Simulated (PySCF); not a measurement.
# C3H8BOP: core binding energies at several levels of theory, part 2 of 4

PySCF 2.14.0. Atoms count from 0. The steps go on from the part before.

## Step 5: Core holes by ΔSCF: PBE0, X2C

What the job is given:

```
{"job": {"kind": "xps", "xc": "PBE0"}, "charge": 0, "multiplicity": 1}
C     -1.560060    -0.675533     0.421355
C     -0.317998    -0.351992    -0.007004
B      0.731877    -1.464937    -0.274313
P      2.440855    -1.047741    -0.927225
O      0.124713     0.914069    -0.201091
C     -0.757905     1.972509     0.035174
H     -1.815113    -1.729598     0.529512
H     -2.334662     0.054192     0.669737
H      0.398256    -2.621766    -0.194547
H      2.781364     0.123560    -0.204223
H      3.260714    -1.995635    -0.260457
H     -0.217326     2.899519    -0.195111
H     -1.088214     2.000204     1.089584
H     -1.653639     1.907796    -0.609003
```

Level: delta-SCF UKS PBE0, pcX-2 on the ionised atom, pcseg-1 elsewhere, spin-free X2C.

The log of the run:

```text
ground state, core basis on atom 0 (C), 159 functions
  cycle   1  E = -560.88238457  |g| = 4.31e-01
  cycle   2  E = -560.85891843  |g| = 5.73e-01
  cycle   3  E = -560.92187299  |g| = 1.03e-01
  cycle   4  E = -560.92371810  |g| = 4.35e-02
  cycle   5  E = -560.92416845  |g| = 1.26e-02
  cycle   6  E = -560.92421180  |g| = 3.31e-03
  cycle   7  E = -560.92421375  |g| = 8.02e-04
  cycle   8  E = -560.92421365  |g| = 1.44e-04
  E(ground) = -560.92411817 Eh
hole in C 1s of atom 0
  cycle   1  E = -549.69765810  |g| = 1.52e+00
  cycle   2  E = -548.71905494  |g| = 1.88e+00
  cycle   3  E = -550.15587347  |g| = 4.46e-01
  cycle   4  E = -550.21374529  |g| = 3.40e-01
  cycle   5  E = -550.28382953  |g| = 7.40e-02
  cycle   6  E = -550.28693869  |g| = 1.55e-02
  cycle   7  E = -550.28711501  |g| = 4.33e-03
  cycle   8  E = -550.28713598  |g| = 1.99e-03
  cycle   9  E = -550.28714143  |g| = 1.53e-03
  cycle  10  E = -550.28714396  |g| = 7.46e-04
  cycle  11  E = -550.28714549  |g| = 3.54e-04
  E(ion) = -550.28701708 Eh   <S^2> = 0.7745   hole on atom = 1.000   binding energy = 289.450 eV
ground state, core basis on atom 1 (C), 159 functions
  cycle   1  E = -560.92704686  |g| = 6.07e-02
  cycle   2  E = -560.92689599  |g| = 3.24e-02
  cycle   3  E = -560.92690056  |g| = 3.14e-02
  cycle   4  E = -560.92715012  |g| = 5.70e-03
  cycle   5  E = -560.92715804  |g| = 4.65e-04
  E(ground) = -560.92717072 Eh
hole in C 1s of atom 1
  cycle   1  E = -549.65645138  |g| = 1.52e+00
  cycle   2  E = -548.57687566  |g| = 2.03e+00
  cycle   3  E = -550.14575045  |g| = 3.65e-01
  cycle   4  E = -550.18283341  |g| = 2.43e-01
  cycle   5  E = -550.22205218  |g| = 9.85e-02
  cycle   6  E = -550.22670441  |g| = 3.45e-02
  cycle   7  E = -550.22734725  |g| = 8.35e-03
  cycle   8  E = -550.22747453  |g| = 4.67e-03
  cycle   9  E = -550.22756135  |g| = 3.25e-03
  cycle  10  E = -550.22765439  |g| = 1.83e-03
  cycle  11  E = -550.22766660  |g| = 8.09e-04
  cycle  12  E = -550.22766692  |g| = 2.80e-04
  E(ion) = -550.22766183 Eh   <S^2> = 0.8020   hole on atom = 1.000   binding energy = 291.148 eV
ground state, core basis on atom 2 (B), 159 functions
  cycle   1  E = -560.91660625  |g| = 4.75e-02
  cycle   2  E = -560.91658584  |g| = 2.05e-02
  cycle   3  E = -560.91664626  |g| = 1.43e-02
  cycle   4  E = -560.91669875  |g| = 1.97e-03
  cycle   5  E = -560.91669884  |g| = 3.27e-04
  E(ground) = -560.91668571 Eh
hole in B 1s of atom 2
  cycle   1  E = -553.31290358  |g| = 1.17e+00
  cycle   2  E = -552.03665431  |g| = 1.82e+00
  cycle   3  E = -553.63307188  |g| = 4.75e-01
  cycle   4  E = -553.72315433  |g| = 2.51e-01
  cycle   5  E = -553.74985781  |g| = 9.72e-02
  cycle   6  E = -553.75623463  |g| = 4.40e-02
  cycle   7  E = -553.75763417  |g| = 1.29e-02
  cycle   8  E = -553.75793663  |g| = 7.42e-03
  cycle   9  E = -553.75823882  |g| = 6.54e-03
  cycle  10  E = -553.75857541  |g| = 5.30e-03
  cycle  11  E = -553.75869909  |g| = 4.20e-03
  cycle  12  E = -553.75871483  |g| = 1.63e-03
  cycle  13  E = -553.75872670  |g| = 8.97e-04
  cycle  14  E = -553.75873103  |g| = 8.33e-04
  cycle  15  E = -553.75873670  |g| = 6.30e-04
  cycle  16  E = -553.75873728  |g| = 1.41e-04
  E(ion) = -553.75869814 Eh   <S^2> = 0.9676   hole on atom = 1.000   binding energy = 194.779 eV
ground state, core basis on atom 3 (P), 170 functions
  cycle   1  E = -561.01755146  |g| = 2.41e-01
  cycle   2  E = -561.01762358  |g| = 2.36e-02
  cycle   3  E = -561.01762737  |g| = 1.49e-02
  cycle   4  E = -561.01765814  |g| = 5.23e-03
  cycle   5  E = -561.01766635  |g| = 9.86e-04
  cycle   6  E = -561.01766655  |g| = 2.65e-04
  E(ground) = -561.01769946 Eh
hole in P 1s of atom 3
  cycle   1  E = -480.96994624  |g| = 4.76e+00
  cycle   2  E = -481.14010195  |g| = 2.06e+00
  cycle   3  E = -481.50602006  |g| = 9.71e-01
  cycle   4  E = -482.04767323  |g| = 3.17e-01
  cycle   5  E = -482.08710641  |g| = 2.30e-01
  cycle   6  E = -482.11268315  |g| = 5.93e-02
  cycle   7  E = -482.11430650  |g| = 1.81e-02
  cycle   8  E = -482.11446394  |g| = 4.60e-03
  cycle   9  E = -482.11447598  |g| = 1.06e-03
  cycle  10  E = -482.11447680  |g| = 5.35e-04
  cycle  11  E = -482.11447759  |g| = 2.42e-04
  E(ion) = -482.11450989 Eh   <S^2> = 0.7518   hole on atom = 1.000   binding energy = 2147.065 eV
hole in P 2p of atom 3
  cycle   1  E = -555.64267319  |g| = 1.36e+00
  cycle   2  E = -555.61978969  |g| = 1.06e+00
  cycle   3  E = -555.96701274  |g| = 3.09e-01
  cycle   4  E = -556.01274952  |g| = 1.56e-01
  cycle   5  E = -556.02474830  |g| = 6.12e-02
  cycle   6  E = -556.02648039  |g| = 1.36e-02
  cycle   7  E = -556.02656939  |g| = 2.40e-03
  cycle   8  E = -556.02657151  |g| = 1.33e-03
  cycle   9  E = -556.02657380  |g| = 4.22e-04
  E(ion) = -556.02657894 Eh   <S^2> = 0.7528   hole on atom = 1.002   binding energy = 135.815 eV
  2p3/2 = 135.574 eV   2p1/2 = 136.455 eV
ground state, core basis on atom 4 (O), 159 functions
  cycle   1  E = -560.95257843  |g| = 9.02e-02
  cycle   2  E = -560.95242375  |g| = 3.81e-02
  cycle   3  E = -560.95224540  |g| = 4.83e-02
  cycle   4  E = -560.95269773  |g| = 4.82e-03
  cycle   5  E = -560.95270417  |g| = 9.47e-04
  cycle   6  E = -560.95270428  |g| = 2.01e-04
  E(ground) = -560.95252770 Eh
hole in O 1s of atom 4
  cycle   1  E = -540.34334756  |g| = 2.24e+00
  cycle   2  E = -539.86680693  |g| = 2.21e+00
  cycle   3  E = -541.07679846  |g| = 4.70e-01
  cycle   4  E = -541.10904602  |g| = 3.43e-01
  cycle   5  E = -541.17131645  |g| = 4.13e-02
  cycle   6  E = -541.17193894  |g| = 1.05e-02
  cycle   7  E = -541.17201078  |g| = 3.58e-03
  cycle   8  E = -541.17201981  |g| = 1.05e-03
  cycle   9  E = -541.17202031  |g| = 3.81e-04
  E(ion) = -541.17192342 Eh   <S^2> = 0.7585   hole on atom = 1.000   binding energy = 538.258 eV
ground state, core basis on atom 5 (C), 159 functions
  cycle   1  E = -560.92390167  |g| = 7.58e-02
  cycle   2  E = -560.92312369  |g| = 8.18e-02
  cycle   3  E = -560.92420024  |g| = 2.67e-02
  cycle   4  E = -560.92431919  |g| = 1.05e-02
  cycle   5  E = -560.92435061  |g| = 9.55e-04
  cycle   6  E = -560.92435108  |g| = 1.67e-04
  E(ground) = -560.92430777 Eh
hole in C 1s of atom 5
  cycle   1  E = -549.64957281  |g| = 1.51e+00
  cycle   2  E = -547.28738448  |g| = 2.27e+00
  cycle   3  E = -549.86520960  |g| = 8.21e-01
  cycle   4  E = -550.13852267  |g| = 3.66e-01
  cycle   5  E = -550.18553948  |g| = 1.46e-01
  cycle   6  E = -550.19278240  |g| = 6.88e-02
  cycle   7  E = -550.19542758  |g| = 1.35e-02
  cycle   8  E = -550.19551219  |g| = 4.32e-03
  cycle   9  E = -550.19552597  |g| = 1.86e-03
  cycle  10  E = -550.19552808  |g| = 7.42e-04
  cycle  11  E = -550.19552842  |g| = 2.66e-04
  E(ion) = -550.19551354 Eh   <S^2> = 0.7647   hole on atom = 1.000   binding energy = 291.945 eV
```

Run time: 77 s. Hardware: 1 thread of Arm Neoverse V1, shared host; peak memory 0.67 GiB.

Binding energies by hole, beside the orbital energy of the ground state; the difference holds orbital relaxation and, for a density functional, its self-interaction error:

| hole | stands for | environment | ΔSCF (eV; 2p as the shell's mean) | −ε (eV) | ⟨S²⟩ |
| --- | --- | --- | --- | --- | --- |
| C1s on C0 | C0 | β carbon of an enol-ether or enamine type C=C | 289.45 | 278.5 | 0.775 |
| C1s on C1 | C1 | alkene carbon bearing oxygen | 291.15 | 279.7 | 0.802 |
| B1s on B2 | B2 | boron bonded to C, P, H | 194.78 (doubtful) | 184.8 | 0.968 |
| P1s on P3 | P3 | phosphorus bonded to B, 2 H | 2147.07 | 2106.0 | 0.752 |
| P2p on P3 | P3 | phosphorus bonded to B, 2 H | 135.87 | 128.6 | 0.753 |
| O1s on O4 | O4 | ether oxygen | 538.26 | 524.0 | 0.759 |
| C1s on C5 | C5 | methyl carbon bonded to O | 291.95 | 279.8 | 0.765 |

Doubtful: the ion did not converge, its hole moved, or its ⟨S²⟩ is well above 0.75.

With the spin-orbit splitting: P3 2p3/2 135.57, 2p1/2 136.46 eV. The table gives each 2p level as the mean over the whole 2p shell (two parts 2p3/2, one part 2p1/2), which differs a little from the single hole in the log.

## Step 6: Core holes by ΔSCF: PBE, X2C

Settings changed since step 5:

```diff
@@ -1,2 +1,2 @@
-{"job": {"kind": "xps", "xc": "PBE0"}, "charge": 0, "multiplicity": 1}
+{"job": {"kind": "xps", "xc": "PBE"}, "charge": 0, "multiplicity": 1}
 C     -1.560060    -0.675533     0.421355
```

Method: delta-SCF UKS PBE, pcX-2 on the ionised atom, pcseg-1 elsewhere, spin-free X2C.

The log of the run:

```text
ground state, core basis on atom 0 (C), 159 functions
  cycle   1  E = -560.80489522  |g| = 5.46e-01
  cycle   2  E = -560.65682342  |g| = 9.85e-01
  cycle   3  E = -560.86671170  |g| = 2.31e-01
  cycle   4  E = -560.87648301  |g| = 1.00e-01
  cycle   5  E = -560.87903603  |g| = 3.40e-02
  cycle   6  E = -560.87940620  |g| = 8.73e-03
  cycle   7  E = -560.87942810  |g| = 3.55e-03
  cycle   8  E = -560.87943208  |g| = 7.24e-04
  cycle   9  E = -560.87943148  |g| = 1.45e-04
  E(ground) = -560.87930370 Eh
hole in C 1s of atom 0
  cycle   1  E = -549.66872839  |g| = 1.53e+00
  cycle   2  E = -547.72070603  |g| = 2.30e+00
  cycle   3  E = -550.00996469  |g| = 6.01e-01
  cycle   4  E = -549.92356622  |g| = 6.62e-01
  cycle   5  E = -550.22982780  |g| = 1.78e-01
  cycle   6  E = -550.25041509  |g| = 1.22e-01
  cycle   7  E = -550.25837044  |g| = 4.78e-02
  cycle   8  E = -550.25931560  |g| = 1.62e-02
  cycle   9  E = -550.25943672  |g| = 4.05e-03
  cycle  10  E = -550.25945089  |g| = 8.11e-04
  cycle  11  E = -550.25945106  |g| = 2.72e-04
  E(ion) = -550.25929003 Eh   <S^2> = 0.7677   hole on atom = 1.000   binding energy = 288.985 eV
ground state, core basis on atom 1 (C), 159 functions
  cycle   1  E = -560.88162855  |g| = 7.53e-02
  cycle   2  E = -560.88090728  |g| = 5.75e-02
  cycle   3  E = -560.88040219  |g| = 6.95e-02
  cycle   4  E = -560.88165958  |g| = 2.30e-02
  cycle   5  E = -560.88178287  |g| = 1.87e-03
  cycle   6  E = -560.88178431  |g| = 4.62e-04
  E(ground) = -560.88179999 Eh
hole in C 1s of atom 1
  cycle   1  E = -549.62757928  |g| = 1.53e+00
  cycle   2  E = -546.71978301  |g| = 2.67e+00
  cycle   3  E = -549.76389428  |g| = 7.55e-01
  cycle   4  E = -549.62662448  |g| = 8.60e-01
  cycle   5  E = -550.16159309  |g| = 2.34e-01
  cycle   6  E = -550.16640714  |g| = 2.59e-01
  cycle   7  E = -550.19890440  |g| = 5.98e-02
  cycle   8  E = -550.20015073  |g| = 3.01e-02
  cycle   9  E = -550.20072553  |g| = 8.27e-03
  cycle  10  E = -550.20077807  |g| = 2.44e-03
  cycle  11  E = -550.20078256  |g| = 8.44e-04
  cycle  12  E = -550.20078513  |g| = 5.89e-04
  cycle  13  E = -550.20078581  |g| = 2.39e-04
  E(ion) = -550.20078283 Eh   <S^2> = 0.7736   hole on atom = 1.000   binding energy = 290.645 eV
ground state, core basis on atom 2 (B), 159 functions
  cycle   1  E = -560.87185096  |g| = 5.75e-02
  cycle   2  E = -560.87165622  |g| = 3.18e-02
  cycle   3  E = -560.87152752  |g| = 3.82e-02
  cycle   4  E = -560.87187486  |g| = 1.63e-02
  cycle   5  E = -560.87194589  |g| = 1.10e-03
  cycle   6  E = -560.87194633  |g| = 3.31e-04
  E(ground) = -560.87192754 Eh
hole in B 1s of atom 2
  cycle   1  E = -553.28314921  |g| = 1.18e+00
  cycle   2  E = -551.09266266  |g| = 2.23e+00
  cycle   3  E = -553.52671610  |g| = 6.09e-01
  cycle   4  E = -553.47254348  |g| = 6.09e-01
  cycle   5  E = -553.66505116  |g| = 2.84e-01
  cycle   6  E = -553.72466589  |g| = 1.29e-01
  cycle   7  E = -553.73269619  |g| = 5.44e-02
  cycle   8  E = -553.73404928  |g| = 1.65e-02
  cycle   9  E = -553.73426535  |g| = 7.47e-03
  cycle  10  E = -553.73431784  |g| = 4.34e-03
  cycle  11  E = -553.73433765  |g| = 3.99e-03
  cycle  12  E = -553.73435729  |g| = 1.15e-03
  cycle  13  E = -553.73435772  |g| = 5.37e-04
  cycle  14  E = -553.73435913  |g| = 9.42e-05
  E(ion) = -553.73430078 Eh   <S^2> = 0.9140   hole on atom = 1.000   binding energy = 194.225 eV
ground state, core basis on atom 3 (P), 170 functions
  cycle   1  E = -560.97339850  |g| = 3.09e-01
  cycle   2  E = -560.97346926  |g| = 3.91e-02
  cycle   3  E = -560.97334934  |g| = 3.40e-02
  cycle   4  E = -560.97344762  |g| = 2.23e-02
  cycle   5  E = -560.97359073  |g| = 4.72e-03
  cycle   6  E = -560.97359586  |g| = 1.23e-03
  cycle   7  E = -560.97359668  |g| = 2.44e-04
  E(ground) = -560.97362130 Eh
hole in P 1s of atom 3
  cycle   1  E = -480.96114445  |g| = 4.79e+00
  cycle   2  E = -478.56549561  |g| = 3.00e+00
  cycle   3  E = -467.24657811  |g| = 3.54e+00
  cycle   4  E = -481.93976384  |g| = 5.56e-01
  cycle   5  E = -481.94351012  |g| = 5.52e-01
  cycle   6  E = -482.08812296  |g| = 2.11e-01
  cycle   7  E = -482.10432739  |g| = 1.34e-01
  cycle   8  E = -482.11510990  |g| = 2.91e-02
  cycle   9  E = -482.11553023  |g| = 9.02e-03
  cycle  10  E = -482.11556849  |g| = 3.13e-03
  cycle  11  E = -482.11557420  |g| = 9.98e-04
  cycle  12  E = -482.11557375  |g| = 3.58e-04
  E(ion) = -482.11559812 Eh   <S^2> = 0.7513   hole on atom = 1.000   binding energy = 2145.836 eV
hole in P 2p of atom 3
  cycle   1  E = -555.60766220  |g| = 1.38e+00
  cycle   2  E = -553.42610140  |g| = 2.00e+00
  cycle   3  E = -554.98733728  |g| = 1.20e+00
  cycle   4  E = -555.97001295  |g| = 2.11e-01
  cycle   5  E = -555.95629210  |g| = 2.77e-01
  cycle   6  E = -555.98766364  |g| = 1.11e-01
  cycle   7  E = -555.99378213  |g| = 5.39e-02
  cycle   8  E = -555.99558556  |g| = 1.44e-02
  cycle   9  E = -555.99567289  |g| = 3.74e-03
  cycle  10  E = -555.99568207  |g| = 7.97e-04
  cycle  11  E = -555.99568147  |g| = 3.07e-04
  E(ion) = -555.99567101 Eh   <S^2> = 0.7517   hole on atom = 1.002   binding energy = 135.457 eV
  2p3/2 = 135.225 eV   2p1/2 = 136.117 eV
ground state, core basis on atom 4 (O), 159 functions
  cycle   1  E = -560.90656616  |g| = 1.14e-01
  cycle   2  E = -560.90544390  |g| = 7.91e-02
  cycle   3  E = -560.90385555  |g| = 1.13e-01
  cycle   4  E = -560.90665069  |g| = 2.20e-02
  cycle   5  E = -560.90679513  |g| = 3.05e-03
  cycle   6  E = -560.90680119  |g| = 7.94e-04
  cycle   7  E = -560.90680001  |g| = 2.08e-04
  E(ground) = -560.90657381 Eh
hole in O 1s of atom 4
  cycle   1  E = -540.30454706  |g| = 2.26e+00
  cycle   2  E = -536.83028781  |g| = 3.18e+00
  cycle   3  E = -539.14233609  |g| = 1.55e+00
  cycle   4  E = -541.00651626  |g| = 4.71e-01
  cycle   5  E = -540.88292815  |g| = 5.33e-01
  cycle   6  E = -541.10199174  |g| = 2.17e-01
  cycle   7  E = -541.13432157  |g| = 4.54e-02
  cycle   8  E = -541.13374550  |g| = 5.51e-02
  cycle   9  E = -541.13544762  |g| = 8.29e-03
  cycle  10  E = -541.13549784  |g| = 1.59e-03
  cycle  11  E = -541.13550056  |g| = 5.71e-04
  cycle  12  E = -541.13550046  |g| = 1.07e-04
  E(ion) = -541.13538251 Eh   <S^2> = 0.7568   hole on atom = 1.000   binding energy = 538.002 eV
ground state, core basis on atom 5 (C), 159 functions
  cycle   1  E = -560.87906283  |g| = 8.81e-02
  cycle   2  E = -560.87685812  |g| = 1.19e-01
  cycle   3  E = -560.87875083  |g| = 5.79e-02
  cycle   4  E = -560.87920086  |g| = 3.39e-02
  cycle   5  E = -560.87955164  |g| = 3.42e-03
  cycle   6  E = -560.87955460  |g| = 5.52e-04
  cycle   7  E = -560.87955371  |g| = 2.34e-04
  E(ground) = -560.87948970 Eh
hole in C 1s of atom 5
  cycle   1  E = -549.61783998  |g| = 1.52e+00
  cycle   2  E = -546.50237540  |g| = 2.65e+00
  cycle   3  E = -549.51281529  |g| = 1.16e+00
  cycle   4  E = -549.97541378  |g| = 6.42e-01
  cycle   5  E = -550.10561417  |g| = 3.19e-01
  cycle   6  E = -550.14662152  |g| = 1.87e-01
  cycle   7  E = -550.16633772  |g| = 2.97e-02
  cycle   8  E = -550.16678213  |g| = 1.09e-02
  cycle   9  E = -550.16684176  |g| = 5.57e-03
  cycle  10  E = -550.16686536  |g| = 1.24e-03
  cycle  11  E = -550.16686747  |g| = 3.62e-04
  E(ion) = -550.16683923 Eh   <S^2> = 0.7620   hole on atom = 1.000   binding energy = 291.506 eV
```

Run time: 42 s. Hardware: 1 thread of Arm Neoverse V1, shared host; peak memory 0.63 GiB.

The holes in one table. −ε is the ground-state orbital energy:

| hole | stands for | environment | ΔSCF (eV; 2p as the shell's mean) | −ε (eV) | ⟨S²⟩ |
| --- | --- | --- | --- | --- | --- |
| C1s on C0 | C0 | β carbon of an enol-ether or enamine type C=C | 288.99 | 269.2 | 0.768 |
| C1s on C1 | C1 | alkene carbon bearing oxygen | 290.65 | 270.4 | 0.774 |
| B1s on B2 | B2 | boron bonded to C, P, H | 194.22 (doubtful) | 177.1 | 0.914 |
| P1s on P3 | P3 | phosphorus bonded to B, 2 H | 2145.84 | 2081.1 | 0.751 |
| P2p on P3 | P3 | phosphorus bonded to B, 2 H | 135.52 | 122.5 | 0.752 |
| O1s on O4 | O4 | ether oxygen | 538.00 | 511.6 | 0.757 |
| C1s on C5 | C5 | methyl carbon bonded to O | 291.51 | 270.6 | 0.762 |

Doubtful: the ion did not converge, its hole moved, or its ⟨S²⟩ is well above 0.75.

With the spin-orbit splitting: P3 2p3/2 135.23, 2p1/2 136.12 eV. The table gives each 2p level as the mean over the whole 2p shell (two parts 2p3/2, one part 2p1/2), which differs a little from the single hole in the log.

(Continued in part 3 of 4.)
